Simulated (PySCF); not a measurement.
# One shape, several levels: C2H6InN (SMILES N/C=[CH]\[InH2])

We compute a comparison of 3 runs (PBE/ANO-RCC-MB, PBE/ANO-RCC-VDZ, PBE/ANO-RCC-VDZP) of C2H6InN. The job is set up through a Python script.

The results are computed with PySCF 2.14.0.

## Step 1: The molecule

C2H6InN: 10 atoms, total charge 0, spin state singlet. As SMILES, `N/C=[CH]\[InH2]`. Geometry: a GFN2-xTB relaxation, a rough one for these elements and not checked as a minimum. This is one conformer, not always the lowest.

Bond lengths: N1–C2 1.375 Å, C2–C3 1.335 Å, C3–In4 2.177 Å, N1–H5 1.007 Å, N1–H6 1.014 Å, C2–H7 1.089 Å, C3–H8 1.084 Å, In4–H9 1.738 Å, In4–H10 1.753 Å. Some angles: N1–C2–C3 124.3°, C2–C3–In4 121.9°, N1–C2–H7 113.8°, C3–C2–H7 121.8°, C2–N1–H5 117.1°, C2–N1–H6 114.0°, C2–C3–H8 119.3°, In4–C3–H8 118.7°, C3–In4–H9 122.9°, C3–In4–H10 124.8°.

## Step 2: A single-point energy at PBE/ANO-RCC-MB (sfX2C) (run 1)

The input, input.py:

```python
from pyscf import gto, dft

mol = gto.M(
    atom=[
    ('N', (1.493110, 0.613890, -0.201710)),
    ('C', (1.069260, -0.538460, 0.418310)),
    ('C', (-0.211600, -0.879960, 0.577800)),
    ('In', (-1.834280, 0.327010, -0.228910)),
    ('H', (2.413510, 0.603200, -0.610580)),
    ('H', (0.781390, 1.065390, -0.765210)),
    ('H', (1.877610, -1.133360, 0.839960)),
    ('H', (-0.457960, -1.759940, 1.160900)),
    ('H', (-3.504870, 0.035760, 0.149850)),
    ('H', (-1.626160, 1.666460, -1.340400)),
],
    max_memory=1860,
    charge=0,
    verbose=3,
    basis='ano-rcc-mb',
)

mf = dft.RKS(mol, xc='pbe')
mf = mf.x2c()
mf.conv_tol = 1e-10
mf.grids.level = 4
mf.kernel()
if not mf.converged:
    mf = mf.newton().run(mf.mo_coeff, mf.mo_occ)

e_final = mf.e_tot
print('Final energy', e_final)
```

Command:

```
$ OMP_NUM_THREADS=1 python input.py
```

What it wrote:

```text
converged SCF energy = -6014.73632679928
Final energy -6014.73632679928
```

It took 23 s on 1 thread of Arm Neoverse V1, shared host; peak memory 0.33 GiB.

## Step 3: A single-point energy at PBE/ANO-RCC-VDZ (sfX2C) (run 2)

The input, run.py:

```python
from pyscf import gto, dft

mol = gto.Mole()
mol.atom = '''
N      2.821569     1.160084    -0.381177
C      2.020609    -1.017542     0.790491
C     -0.399866    -1.662883     1.091884
In    -3.466287     0.617959    -0.432577
H      4.560873     1.139883    -1.153829
H      1.476613     2.013295    -1.446037
H      3.548169    -2.141740     1.587294
H     -0.865419    -3.325805     2.193783
H     -6.623244     0.067577     0.283175
H     -3.072997     3.149153    -2.532989
'''
mol.unit = 'bohr'
mol.basis = 'ano-rcc-vdz'
mol.charge = 0
mol.verbose = 4
mol.max_memory = 1860
mol.spin = 0
mol.build()

calc0 = dft.RKS(mol, xc='pbe')
calc0 = calc0.sfx2c1e()
calc0.grids.level = 4
calc0.conv_tol = 1e-10
calc0.kernel()
if not calc0.converged:
    calc0 = calc0.newton().run(calc0.mo_coeff, calc0.mo_occ)

e_final = calc0.e_tot
print('E(%s) = %.9f' % ('PBE', e_final))
```

Command:

```
$ OMP_NUM_THREADS=1 python run.py
```

What it wrote:

```text
PySCF version 2.14.0

[... 87 lines left out ...]
converged SCF energy = -6014.88711236621
E(PBE) = -6014.887112366
```

It took 30 s on 1 thread of Arm Neoverse V1, shared host; peak memory 0.39 GiB.

## Step 4: A single-point energy at PBE/ANO-RCC-VDZP (sfX2C) (run 3)

The input, calc.py:

```python
# NC=[CH][InH2]
from pyscf import gto, dft

molecule = gto.M(
    atom='''
N      1.493110     0.613890    -0.201710
C      1.069260    -0.538460     0.418310
C     -0.211600    -0.879960     0.577800
In    -1.834280     0.327010    -0.228910
H      2.413510     0.603200    -0.610580
H      0.781390     1.065390    -0.765210
H      1.877610    -1.133360     0.839960
H     -0.457960    -1.759940     1.160900
H     -3.504870     0.035760     0.149850
H     -1.626160     1.666460    -1.340400
''',
    charge=0,
    basis='ano-rcc-vdzp',
    verbose=4,
    max_memory=1860,
)

ks = dft.RKS(molecule)
ks.xc = 'pbe'
ks = ks.x2c()
ks.grids.level = 4
ks.conv_tol = 1e-10
ks.kernel()
if not ks.converged:
    ks = ks.newton().run(ks.mo_coeff, ks.mo_occ)

etot = ks.e_tot
print('Final energy', etot)
```

Command:

```
$ OMP_NUM_THREADS=1 python calc.py
```

What it wrote:

```text
PySCF version 2.14.0

[... 89 lines left out ...]
converged SCF energy = -6014.94672911229
Final energy -6014.94672911229
```

Run time: 82 s. Hardware: 1 thread of Arm Neoverse V1, shared host; peak memory 0.65 GiB.

## Step 5: Overview of the runs

```
run                     level   energy (Eh)  dipole moment (D)  HOMO energy (eV)  LUMO energy (eV)  wall time
  1    PBE/ANO-RCC-MB (sfX2C)  -6014.736327               2.61             -5.64             -2.96       23 s
  2   PBE/ANO-RCC-VDZ (sfX2C)  -6014.887112               2.70             -5.01             -2.28       30 s
  3  PBE/ANO-RCC-VDZP (sfX2C)  -6014.946729               2.58             -5.02             -2.27       82 s
```

## Step 6: Outcome

| quantity | value |
| --- | --- |
| run 3: total energy | -6014.94673 Eh |
| run 3: dipole moment | 2.58 D |
| run 3: HOMO energy | -5.02 eV |
| run 3: LUMO energy | -2.27 eV |
| run 3: HOMO–LUMO gap | 2.75 eV |

**Reading.** The dipole moment (its size) runs from 2.58 D (PBE/ANO-RCC-VDZP) to 2.70 D (PBE/ANO-RCC-VDZ). The HOMO–LUMO gap runs from 2.68 eV (PBE/ANO-RCC-MB) to 2.75 eV (PBE/ANO-RCC-VDZP). In run 1 the basis is minimal, so the values are rough. All runs together took 2.3 min, the longest 82 s.
